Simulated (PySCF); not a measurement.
# NaTe⁻: the SCF solver's settings

The same problem is solved with other solver options, one edit a run.

Computed with PySCF 2.14.0. Level: each script names its method and basis.

4 further runs of the same task are left out: 1 for a known fault of the program, 3 that didn't finish.

### Step 1. Starting geometry

NaTe⁻: 2 atoms, charge -1, spin multiplicity 1.

Bond lengths: Na1–Te2 2.785 Å.

### Step 2. Base script

Contents of input.py:

```python
from pyscf import gto, scf, mp

mol = gto.M(
    atom='Na 0 0 0; Te 0 0 2.785',
    basis='sbkjc',
    ecp={'Na': 'sbkjc', 'Te': 'sbkjc'},
    charge=-1,
    spin=0,
    verbose=4,
)
mf = scf.RHF(mol)
mf.kernel()
mp.MP2(mf).kernel()
mf.dip_moment()
print('orbital energies (hartree):', mf.mo_energy[..., max(0, mol.nelec[1]-3):mol.nelec[0]+3].round(4))
```

Run with:

```bash
OMP_NUM_THREADS=1 python input.py
```

The log of this run is left out.

Base result: E(SCF) = -8.082730 Eh, 9 cycles, E(MP2) − E(SCF) = -0.03937 Eh.

The bond length is a typed value, not an optimised one. The dipole of an ion depends on the origin.

### Step 3. Initial guess chk

Run 1 changes initial guess: minao → chk.

input.py: that of step 2 with these lines changed.

```diff
@@ -11,2 +11,3 @@
 mf = scf.RHF(mol)
+mf.init_guess = 'chk'
 mf.kernel()
```

Run with:

```bash
OMP_NUM_THREADS=1 python input.py
```

Log, cut to the lines that bear on the results:

```text
[lines on the frontier levels of each cycle are left out]
PySCF version 2.14.0

[INPUT] verbose = 4
[INPUT] num. atoms = 2
[INPUT] num. electrons = 8
[INPUT] charge = -1
[INPUT] spin (= nelec alpha-beta = 2S) = 0
[INPUT] symmetry False subgroup None
[INPUT] Mole.unit = angstrom
[INPUT] Symbol           X                Y                Z      unit          X                Y                Z       unit  Magmom
[INPUT]  1 Na     0.000000000000   0.000000000000   0.000000000000 AA    0.000000000000   0.000000000000   0.000000000000 Bohr   0.0
[INPUT]  2 Te     0.000000000000   0.000000000000   2.785000000000 AA    0.000000000000   0.000000000000   5.262887256914 Bohr   0.0

nuclear repulsion = 1.14005862316697
number of shells = 8
number of NR pGTOs = 36
number of NR cGTOs = 16
basis = sbkjc
ecp = {'Na': 'sbkjc', 'Te': 'sbkjc'}

******** <class 'pyscf.scf.hf.RHF'> ********
method = RHF
initial guess = chk
damping factor = 0
level_shift factor = 0
DIIS = <class 'pyscf.scf.diis.CDIIS'>
diis_start_cycle = 1
diis_space = 8
diis_damp = 0
SCF conv_tol = 1e-09
SCF conv_tol_grad = None
SCF max_cycles = 50
direct_scf = True
direct_scf_tol = 1e-13
Set gradient conv threshold to 3.16228e-05

Initial guess from minao.
init E= -7.61889888530918
cycle= 1 E= -8.01821972122777  delta_E= -0.399  |g|= 0.278  |ddm|= 1.86
cycle= 2 E= -8.05434389445612  delta_E= -0.0361  |g|= 0.196  |ddm|= 1.12
cycle= 3 E= -8.08248018325505  delta_E= -0.0281  |g|= 0.0138  |ddm|= 0.432
cycle= 4 E= -8.08267255533706  delta_E= -0.000192  |g|= 0.00283  |ddm|= 0.0422
cycle= 5 E= -8.08270983271971  delta_E= -3.73e-05  |g|= 0.00161  |ddm|= 0.0195
cycle= 6 E= -8.08272817406346  delta_E= -1.83e-05  |g|= 0.000553  |ddm|= 0.0192
cycle= 7 E= -8.08273002434096  delta_E= -1.85e-06  |g|= 6.31e-05  |ddm|= 0.00792
cycle= 8 E= -8.08273003922991  delta_E= -1.49e-08  |g|= 1.44e-05  |ddm|= 0.000702
cycle= 9 E= -8.08273003996676  delta_E= -7.37e-10  |g|= 2.67e-06  |ddm|= 0.000169
Extra cycle  E= -8.08273003998517  delta_E= -1.84e-11  |g|= 1.53e-06  |ddm|= 1.72e-05
converged SCF energy = -8.08273003998517

******** <class 'pyscf.mp.mp2.RMP2'> ********
nocc = 4, nmo = 16
E(RMP2) = -8.12209806002751  E_corr = -0.0393680200423347
E(SCS-RMP2) = -8.12214576043728  E_corr = -0.0394157204521054
E_corr(same-spin) = -0.00902988876772638
E_corr(oppo-spin) = -0.0303381312746083

WARN: System has nonzero charge -1; the dipole moment is origin-dependent.
Location of origin: [0. 0. 0.]

Dipole moment(X, Y, Z, Debye):  0.00000,  0.00000, -17.08205
orbital energies (hartree): [-0.0664 -0.0522 -0.0522  0.0975  0.13    0.13  ]
```

Run time: 0.67 s. Hardware: 1 thread of Arm Neoverse V2, shared host.

Outcome: E(SCF) = -8.082730 Eh (no change), 9 cycles, E(MP2) − E(SCF) = -0.03937 Eh.

### Step 4. DIIS space 4

Run 2 changes DIIS space: default → 4.

input.py: that of step 2 with these lines changed.

```diff
@@ -11,2 +11,3 @@
 mf = scf.RHF(mol)
+mf.diis_space = 4
 mf.kernel()
```

Run with:

```bash
OMP_NUM_THREADS=1 python input.py
```

Log, cut to the lines that bear on the results:

```text
[lines on the frontier levels of each cycle are left out]
[... 22 set-up lines left out, the same as in an earlier log ...]
initial guess = minao
[... 4 set-up lines left out, the same as in an earlier log ...]
diis_space = 4
[... 8 set-up lines left out, the same as in an earlier log ...]
init E= -7.61889888530918
cycle= 1 E= -8.01821972122777  delta_E= -0.399  |g|= 0.278  |ddm|= 1.86
cycle= 2 E= -8.05434389445612  delta_E= -0.0361  |g|= 0.196  |ddm|= 1.12
cycle= 3 E= -8.08248018325505  delta_E= -0.0281  |g|= 0.0138  |ddm|= 0.432
cycle= 4 E= -8.08267255533706  delta_E= -0.000192  |g|= 0.00283  |ddm|= 0.0422
cycle= 5 E= -8.08270983271971  delta_E= -3.73e-05  |g|= 0.00161  |ddm|= 0.0195
cycle= 6 E= -8.0827278206244  delta_E= -1.8e-05  |g|= 0.000599  |ddm|= 0.0184
cycle= 7 E= -8.082729991255  delta_E= -2.17e-06  |g|= 0.000116  |ddm|= 0.00803
cycle= 8 E= -8.08273003855943  delta_E= -4.73e-08  |g|= 2.34e-05  |ddm|= 0.00126
cycle= 9 E= -8.08273003968307  delta_E= -1.12e-09  |g|= 1.05e-05  |ddm|= 0.00016
cycle= 10 E= -8.08273003994158  delta_E= -2.59e-10  |g|= 3.92e-06  |ddm|= 8.27e-05
Extra cycle  E= -8.0827300399752  delta_E= -3.36e-11  |g|= 1.95e-06  |ddm|= 2.24e-05
converged SCF energy = -8.0827300399752

******** <class 'pyscf.mp.mp2.RMP2'> ********
nocc = 4, nmo = 16
E(RMP2) = -8.12209817557983  E_corr = -0.0393681356046321
E(SCS-RMP2) = -8.12214589161299  E_corr = -0.0394158516377942
E_corr(same-spin) = -0.00902989740895889
E_corr(oppo-spin) = -0.0303382381956732

WARN: System has nonzero charge -1; the dipole moment is origin-dependent.
Location of origin: [0. 0. 0.]

Dipole moment(X, Y, Z, Debye): -0.00000,  0.00000, -17.08199
orbital energies (hartree): [-0.0664 -0.0522 -0.0522  0.0975  0.13    0.13  ]
```

Wall time 0.73 s (1 thread of Arm Neoverse V2, shared host).

Outcome: E(SCF) = -8.082730 Eh (no change), 10 cycles, E(MP2) − E(SCF) = -0.03937 Eh.

### Step 5. Point-group symmetry on

Run 3 changes point-group symmetry: off → on.

input.py: that of step 2 with these lines changed.

```diff
@@ -8,2 +8,3 @@
     spin=0,
+    symmetry=True,
     verbose=4,
```

Run with:

```bash
OMP_NUM_THREADS=1 python input.py
```

Log, cut to the lines that bear on the results:

```text
[lines on the frontier levels of each cycle are left out]
[... 7 set-up lines left out, the same as in an earlier log ...]
[INPUT] symmetry True subgroup None
[... 6 set-up lines left out, the same as in an earlier log ...]
point group symmetry = Coov
symmetry origin: [0.         0.         4.34397043]
symmetry axis x: [1. 0. 0.]
symmetry axis y: [0. 1. 0.]
symmetry axis z: [0. 0. 1.]
num. orbitals of irrep A1 = 8
num. orbitals of irrep E1x = 4
num. orbitals of irrep E1y = 4
[... 6 set-up lines left out, the same as in an earlier log ...]
******** <class 'pyscf.scf.hf_symm.SymAdaptedRHF'> ********
method = SymAdaptedRHF
[... 12 set-up lines left out, the same as in an earlier log ...]
Freeze 0 electrons in irreps []
    8 free electrons in irreps A1 E1x E1y
[... 2 set-up lines left out, the same as in an earlier log ...]
init E= -7.61889888530918
cycle= 1 E= -8.01821972122776  delta_E= -0.399  |g|= 0.278  |ddm|= 1.86
cycle= 2 E= -8.05434389445612  delta_E= -0.0361  |g|= 0.196  |ddm|= 1.12
cycle= 3 E= -8.08248018325505  delta_E= -0.0281  |g|= 0.0138  |ddm|= 0.432
cycle= 4 E= -8.08267255533707  delta_E= -0.000192  |g|= 0.00283  |ddm|= 0.0422
cycle= 5 E= -8.08270983271971  delta_E= -3.73e-05  |g|= 0.00161  |ddm|= 0.0195
cycle= 6 E= -8.08272817406346  delta_E= -1.83e-05  |g|= 0.000553  |ddm|= 0.0192
cycle= 7 E= -8.08273002434096  delta_E= -1.85e-06  |g|= 6.31e-05  |ddm|= 0.00792
cycle= 8 E= -8.08273003922991  delta_E= -1.49e-08  |g|= 1.44e-05  |ddm|= 0.000702
cycle= 9 E= -8.08273003996676  delta_E= -7.37e-10  |g|= 2.67e-06  |ddm|= 0.000169
Extra cycle  E= -8.08273003998518  delta_E= -1.84e-11  |g|= 1.53e-06  |ddm|= 1.72e-05
converged SCF energy = -8.08273003998518

******** <class 'pyscf.mp.mp2.RMP2'> ********
nocc = 4, nmo = 16
E(RMP2) = -8.12209806002751  E_corr = -0.0393680200423345
E(SCS-RMP2) = -8.12214576043728  E_corr = -0.0394157204521069
E_corr(same-spin) = -0.00902988876772441
E_corr(oppo-spin) = -0.0303381312746101

WARN: System has nonzero charge -1; the dipole moment is origin-dependent.
Location of origin: [0. 0. 0.]

Dipole moment(X, Y, Z, Debye):  0.00000,  0.00000, -17.08205
orbital energies (hartree): [-0.0664 -0.0522 -0.0522  0.0975  0.13    0.13  ]
```

Wall time 0.72 s (1 thread of Arm Neoverse V2, shared host).

Result: E(SCF) = -8.082730 Eh (no change), 9 cycles, E(MP2) − E(SCF) = -0.03937 Eh.

### Step 6. Second-order solver on

Run 4 changes second-order solver: off → on.

input.py: that of step 2 with these lines changed.

```diff
@@ -11,2 +11,3 @@
 mf = scf.RHF(mol)
+mf = mf.newton()
 mf.kernel()
```

Run with:

```bash
OMP_NUM_THREADS=1 python input.py
```

Log:

```text
[... 20 set-up lines left out, the same as in an earlier log ...]
******** <class 'pyscf.soscf.newton_ah.SecondOrderRHF'> ********
method = SecondOrderRHF
[... 12 set-up lines left out, the same as in an earlier log ...]
******** <class 'pyscf.scf.hf.RHF'> Newton solver flags ********
SCF tol = 1e-09
conv_tol_grad = None
max. SCF cycles = 50
[... 2 set-up lines left out, the same as in an earlier log ...]
max_cycle_inner = 12
max_stepsize = 0.05
ah_start_tol = 1e+09
ah_level_shift = 0
ah_conv_tol = 1e-12
ah_lindep = 1e-14
ah_start_cycle = 1
ah_max_cycle = 40
ah_grad_trust_region = 2.5
kf_interval = 4
kf_trust_region = 5
canonicalization = True
Set conv_tol_grad to 3.16228e-05
[... 1 set-up line left out, the same as in an earlier log ...]
Initial guess E= -8.01821972122777  |g|= 0.27801
macro= 0  E= -8.07959947930421  delta_E= -0.0613798  |g|= 0.142334  3 KF 18 JK
macro= 1  E= -8.08272666178532  delta_E= -0.00312718  |g|= 0.00633989  3 KF 9 JK
macro= 2  E= -8.08273003998939  delta_E= -3.3782e-06  |g|= 0.000128631  2 KF 8 JK
macro= 3  E= -8.0827300399894  delta_E= -8.88178e-15  |g|= 1.74051e-06  1 KF 2 JK
Canonicalize SCF orbitals
macro X = 4  E=-8.0827300399894  |g|= 1.74051e-06  total 10 KF 42 JK
converged SCF energy = -8.0827300399894

******** <class 'pyscf.mp.mp2.RMP2'> ********
nocc = 4, nmo = 16
E(RMP2) = -8.12209802235403  E_corr = -0.0393679823646318
E(SCS-RMP2) = -8.12214570579939  E_corr = -0.039415665809988
E_corr(same-spin) = -0.00902989964719635
E_corr(oppo-spin) = -0.0303380827174355

WARN: System has nonzero charge -1; the dipole moment is origin-dependent.
Location of origin: [0. 0. 0.]

Dipole moment(X, Y, Z, Debye): -0.00000, -0.00000, -17.08214
orbital energies (hartree): [-0.0664 -0.0522 -0.0522  0.0975  0.13    0.13  ]
```

Run time: 0.73 s. Hardware: 1 thread of Arm Neoverse V2, shared host.

Outcome: E(SCF) = -8.082730 Eh (no change), 4 macro-iterations, E(MP2) − E(SCF) = -0.03937 Eh.

### Step 7. All runs together

| run | E(SCF) (hartree) | from base (eV) | cycles | gap (eV) | after the SCF |
| --- | --- | --- | --- | --- | --- |
| base | -8.082730 | 0 | 9 | 4.07 | MP2 correlation -1.071 eV |
| initial guess chk | -8.082730 | 0.0000 | 9 | 4.07 | MP2 correlation -1.071 eV |
| DIIS space 4 | -8.082730 | 0.0000 | 10 | 4.07 | MP2 correlation -1.071 eV |
| point-group symmetry on | -8.082730 | 0.0000 | 9 | 4.07 | MP2 correlation -1.071 eV |
| second-order solver on | -8.082730 | 0.0000 | 4 macro | 4.07 | MP2 correlation -1.071 eV |

Wall time on 1 thread of Arm Neoverse V2, shared host, start-up included: base 0.71 s; initial guess chk 0.67 s; DIIS space 4 0.73 s; point-group symmetry on 0.72 s; second-order solver on 0.73 s.

Distance from each run's final energy (log10 hartree) by cycle:

```
                    run  cycle 1  cycle 2  cycle 3  cycle 5  cycle 8  cycle 12
                   base     -1.2     -1.5     -3.6     -4.7     -9.1      done
      initial guess chk     -1.2     -1.5     -3.6     -4.7     -9.1      done
           DIIS space 4     -1.2     -1.5     -3.6     -4.7     -8.8      done
point-group symmetry on     -1.2     -1.5     -3.6     -4.7     -9.1      done
 second-order solver on     -2.5     -5.5    < -11     done     done      done
```

In words: The SCF energy stays the same, to the digits that matter, with initial guess chk or DIIS space 4 or point-group symmetry on or second-order solver on. PySCF falls back to minao for a guess that it doesn't know or can't read, so that run repeats the base. With initial guess chk, DIIS space 4, point-group symmetry on the path hardly changes: 9 to 10 cycles against 9.
